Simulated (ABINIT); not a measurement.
# ErO (P-6m2) in ABINIT: single point with PBEsol+U

Aim: the single point of ErO with PBEsol+U.

Everything below comes from runs of ABINIT 10.8.3 (patched build). Logs are shortened: lines on timing, memory, paths and dates and some standing lists are left out, and cuts for length are marked. The log counts tension as positive stress, the text compression.

### 1 The crystal as given

Symmetry: P-6m2, No. 187, hexagonal system. Conventional cell: a = 3.049 Å, b = 3.049 Å, c = 2.976 Å, α = 90.00°, β = 90.00°, γ = 120.00°. Around Er (site symmetry -6m2) lie 6 O at 2.31 Å. O (site symmetry -6m2) is surrounded by 6 Er at 2.31 Å.

The cell comes from a database or a generator and needn't be the stable form of this composition.

### 2 Single point, PBEsol+U, collinear spin, ferromagnetic start

Input file run.abi:

```
pp_dirpath "./"
pseudos "Er.GGA_PBE-JTH.xml, O.GGA_PBE-JTH.xml"

acell 3*1.0 Angstrom
rprim
     3.0493823900     0.0000000000     0.0000000000
    -1.5246912000     2.6408426200     0.0000000000
     0.0000000000     0.0000000000     2.9760461400
ntypat 2
znucl 68 8
natom 2
typat 1 2
xcart
     0.0000000000     0.0000000000     0.0000000000
     2.8812487800     1.6634897633     2.8119560694

ecut 25.0
pawecutdg 47.0

kptopt 1
ngkpt 7 7 6
nshiftk 1
shiftk 0.0 0.0 0.0

ixc -116133

nband 22
occopt 7
tsmear 0.05 eV

nsppol 2
spinat
     0.0000000000     0.0000000000     3.0000000000
     0.0000000000     0.0000000000     0.0000000000

usepawu 1
lpawu 3 -1
upawu 6.0 0.0 eV
jpawu 0.0 0.0 eV

nstep 100
tolvrs 1.0e-9

iomode 3
prtwf 0
prtden 0
prteig 0
prtebands 0
enunit 1
```

Potentials or basis: JTH PAW PBE v2.0.

Launch:

```console
$ abinit run.abi > log 2>&1
```

run.abo:

```text
.Version 10.8.3 of ABINIT
 Symmetries : space group P-6 m 2 (#187); Bravais hP (primitive hexag.)
================================================================================
 Values of the parameters that define the memory need of the present run
     intxc =       0    ionmov =       0      iscf =      17    lmnmax =      32
     lnmax =       8     mgfft =      27  mpssoang =       4    mqgrid =    3001
     natom =       2  nloc_mem =       2    nspden =       2   nspinor =       1
    nsppol =       2      nsym =      12    n1xccc =       1    ntypat =       2
    occopt =       7   xclevel =       2
       mpw =         982          nfft =       19683          nkpt =          32
 PAW method is used; the additional fine FFT grid is defined by:
   mgfftf=        36    nfftf =     46656
================================================================================
================================================================================

--------------------------------------------------------------------------------
------------- Echo of variables that govern the present computation ------------
--------------------------------------------------------------------------------
 -outvars: echo values of preprocessed input variables --------
            acell      1.8897261259E+00  1.8897261259E+00  1.8897261259E+00 Bohr
              amu      1.67260000E+02  1.59994000E+01
             ecut      2.50000000E+01 Hartree
           enunit           1
              ixc     -116133
         kptrlatt        7    0    0      0    7    0      0    0    6
          kptrlen      3.37434729E+01
            lpawu           3      -1
            natom           2
            nband          22
            ngfft          27      27      27
          ngfftdg          36      36      36
             nkpt          32
           nspden           2
           nsppol           2
            nstep         100
             nsym          12
           ntypat           2
           occopt           7
        pawecutdg      4.70000000E+01 Hartree
         pawxcdev           0
           prtden           0
        prtebands           0
           prteig           0
            prtwf           0
            rprim      3.0493823900E+00  0.0000000000E+00  0.0000000000E+00
                      -1.5246912000E+00  2.6408426200E+00  0.0000000000E+00
                       0.0000000000E+00  0.0000000000E+00  2.9760461400E+00
          spgroup         187
           spinat      0.0000000000E+00  0.0000000000E+00  3.0000000000E+00
                       0.0000000000E+00  0.0000000000E+00  0.0000000000E+00
           tolvrs      1.00000000E-09
           tsmear      1.83746611E-03 Hartree
            typat      1  2
            upawu      2.20495933E-01  0.00000000E+00 Hartree
          usepawu           1
           useylm           1
           xangst      0.0000000000E+00  0.0000000000E+00  0.0000000000E+00
                       1.5246911933E+00  8.8028087333E-01  1.4880230700E+00
            xcart      0.0000000000E+00  0.0000000000E+00  0.0000000000E+00
[... 184 lines left out ...]
    2     -0.00000000000000     0.00000000000000    -0.00000000000000
 frms,max,avg= 1.9936875E-27 2.9905313E-27   0.000E+00  0.000E+00  0.000E+00 h/b

 cartesian forces (eV/Angstrom) at end:
    1      0.00000000000000    -0.00000000000000    -0.00000000000000
    2     -0.00000000000000     0.00000000000000    -0.00000000000000
 frms,max,avg= 1.0251954E-25 1.5377930E-25   0.000E+00  0.000E+00  0.000E+00 e/A
 length scales=  1.889726125908  1.889726125908  1.889726125908 bohr
              =  1.000000000000  1.000000000000  1.000000000000 angstroms
 Fermi (or HOMO) energy (eV) =   6.77789   Average Vxc (eV)= -12.28654
 Eigenvalues (   eV  ) for nkpt=  32  k points, SPIN UP:
 kpt#   1, nband= 22, wtk=  0.00340, kpt=  0.0000  0.0000  0.0000 (reduced coord)
 -41.47413  -15.22998  -15.22998  -15.06941  -13.37704    1.88653    1.88653    2.35802
   3.09822    4.55635    4.65845    4.74038    4.74038    4.92212    4.92212    5.40171
   8.53472   12.09224   12.09224   15.85698   15.85698   20.37810
 prteigrs : prtvol=0 or 1, do not print more k-points.

 Eigenvalues (   eV  ) for nkpt=  32  k points, SPIN DOWN:
 kpt#   1, nband= 22, wtk=  0.00340, kpt=  0.0000  0.0000  0.0000 (reduced coord)
 -40.57187  -14.53817  -14.53817  -14.46903  -13.35132    1.93106    1.93106    2.99458
   5.58543    5.68812    6.08180    6.08180    6.45865    6.45865    8.25185   11.86553
  12.31251   12.31251   12.68936   16.07167   16.07167   21.91814
 prteigrs : prtvol=0 or 1, do not print more k-points.

--- !EnergyTerms
iteration_state     : {dtset: 1, }
comment             : Components of total free energy in Hartree
kinetic             :  1.89709298393146E+01
hartree             :  4.04544908095788E+01
xc                  : -7.97987484339888E+00
Ewald energy        : -1.53628609657688E+02
psp_core            :  1.62247873627735E+01
local_psp           : -9.17373727518395E+01
PAW spherical_terms : -3.31883557582858E+01
internal            : -2.10884004999546E+02
'-kT*entropy'       : -1.14134835780720E-04
total_energy        : -2.10884119134381E+02
total_energy_eV     : -5.73844921890912E+03
...

--- !EnergyTermsDC
iteration_state     : {dtset: 1, }
comment             : '"Double-counting" decomposition of free energy'
band_energy         : -4.81075433692706E+00
Ewald energy        : -1.53628609657688E+02
psp_core            :  1.62247873627735E+01
xc_dc               : -3.79960970536444E+01
PAW spherical_terms : -3.06733333118701E+01
internal            : -2.10884006997356E+02
'-kT*entropy'       : -1.14134835780720E-04
total_energy_dc     : -2.10884121132192E+02
total_energy_dc_eV  : -5.73844927327233E+03
...

--- !EnergyTermsWithPAWCore
iteration_state     : {dtset: 1, }
comment             : 'Components of total free energy, including PAW core contributions'
Total energy        : -1.31573843222297E+04
Total energy DC     : -1.31573843242275E+04
Total energy (eV)   : -3.58030666779008E+05
Total energy DC (eV): -3.58030666833371E+05
...

 Cartesian components of stress tensor (hartree/bohr^3)
  sigma(1 1)= -1.48939458E-03  sigma(3 2)=  0.00000000E+00
  sigma(2 2)= -1.48939491E-03  sigma(3 1)=  0.00000000E+00
  sigma(3 3)= -1.14368572E-03  sigma(2 1)=  1.87119815E-10

-Cartesian components of stress tensor (GPa)         [Pressure=  4.0429E+01 GPa]
- sigma(1 1)= -4.38195013E+01  sigma(3 2)=  0.00000000E+00
- sigma(2 2)= -4.38195110E+01  sigma(3 1)=  0.00000000E+00
- sigma(3 3)= -3.36483955E+01  sigma(2 1)=  5.50525504E-06

== END DATASET(S) ==============================================================
================================================================================

 -outvars: echo values of variables after computation  --------
            acell      1.8897261259E+00  1.8897261259E+00  1.8897261259E+00 Bohr
           etotal     -2.1088412113E+02
            fcart      2.9905313136E-27 -1.7265840504E-27 -0.0000000000E+00
                      -2.9905313136E-27  1.7265840504E-27 -0.0000000000E+00
            rprim      3.0493823900E+00  0.0000000000E+00  0.0000000000E+00
                      -1.5246912000E+00  2.6408426200E+00  0.0000000000E+00
                       0.0000000000E+00  0.0000000000E+00  2.9760461400E+00
           strten     -1.4893945754E-03 -1.4893949052E-03 -1.1436857160E-03
                       0.0000000000E+00  0.0000000000E+00  1.8711981540E-10
           xangst      0.0000000000E+00  0.0000000000E+00  0.0000000000E+00
                       1.5246911933E+00  8.8028087333E-01  1.4880230700E+00
             xred      0.0000000000E+00  0.0000000000E+00  0.0000000000E+00
                       6.6666666667E-01  3.3333333333E-01  5.0000000000E-01
 Calculation completed.
```

It took 5.7 min on 1 thread of Arm Neoverse V1, shared host; peak memory 0.17 GiB.

Results:

```yaml
Free_energy: -5738.4493 eV
Pressure: 40.4 GPa
Band_gap_on_the_k_mesh: none (metal or under the smearing width)
Net_moment: 2.10 μB per cell
Site_moments: Er +2.11; O -0.01 μB
Valence_electrons_inside_the_program's_atomic_spheres: Er 20.28; O 4.58
```

Stress tensor (GPa, compression positive):
```
43.82  0.00  0.00
 0.00 43.82  0.00
 0.00  0.00 33.65
```

Levels at points of the mesh, in eV from the Fermi level:
Spin up:
```csv
k point,band 11,band 12,band 13,band 14,band 15,band 16,band 17,band 18,band 19,band 20
"(0.00, 0.00, 0.00)",-2.12,-2.04,-2.04,-1.86,-1.86,-1.38,1.76,5.31,5.31,9.08
"(0.00, 0.00, 0.50)",-2.22,-1.74,-1.74,-1.53,-1.53,3.16,3.25,3.25,6.26,6.26
```
Spin down:
| k point | band 11 | band 12 | band 13 | band 14 | band 15 | band 16 |
| --- | --- | --- | --- | --- | --- | --- |
| (0.00, 0.00, 0.00) | -0.70 | -0.70 | -0.32 | -0.32 | 1.47 | 5.09 |
| (0.00, 0.00, 0.50) | -0.52 | 0.04 | 0.04 | 2.59 | 3.47 | 3.47 |

Eigenvalues of the final occupation matrices:
```
  site  spin  trace                         eigenvalues
atom 1     1   6.89  0.98 0.98 0.98 0.98 0.98 0.99 0.99
atom 1     2   4.79  0.00 0.00 0.94 0.94 0.97 0.97 0.97
```

Caveat: the magnetic or orbital state may not be the lowest; the pressure on the cell as given is tens of GPa; the PAW data sets were made with another functional, which shifts forces and pressure a little; spin-orbit coupling is left out, which moves the levels of the heavy elements.
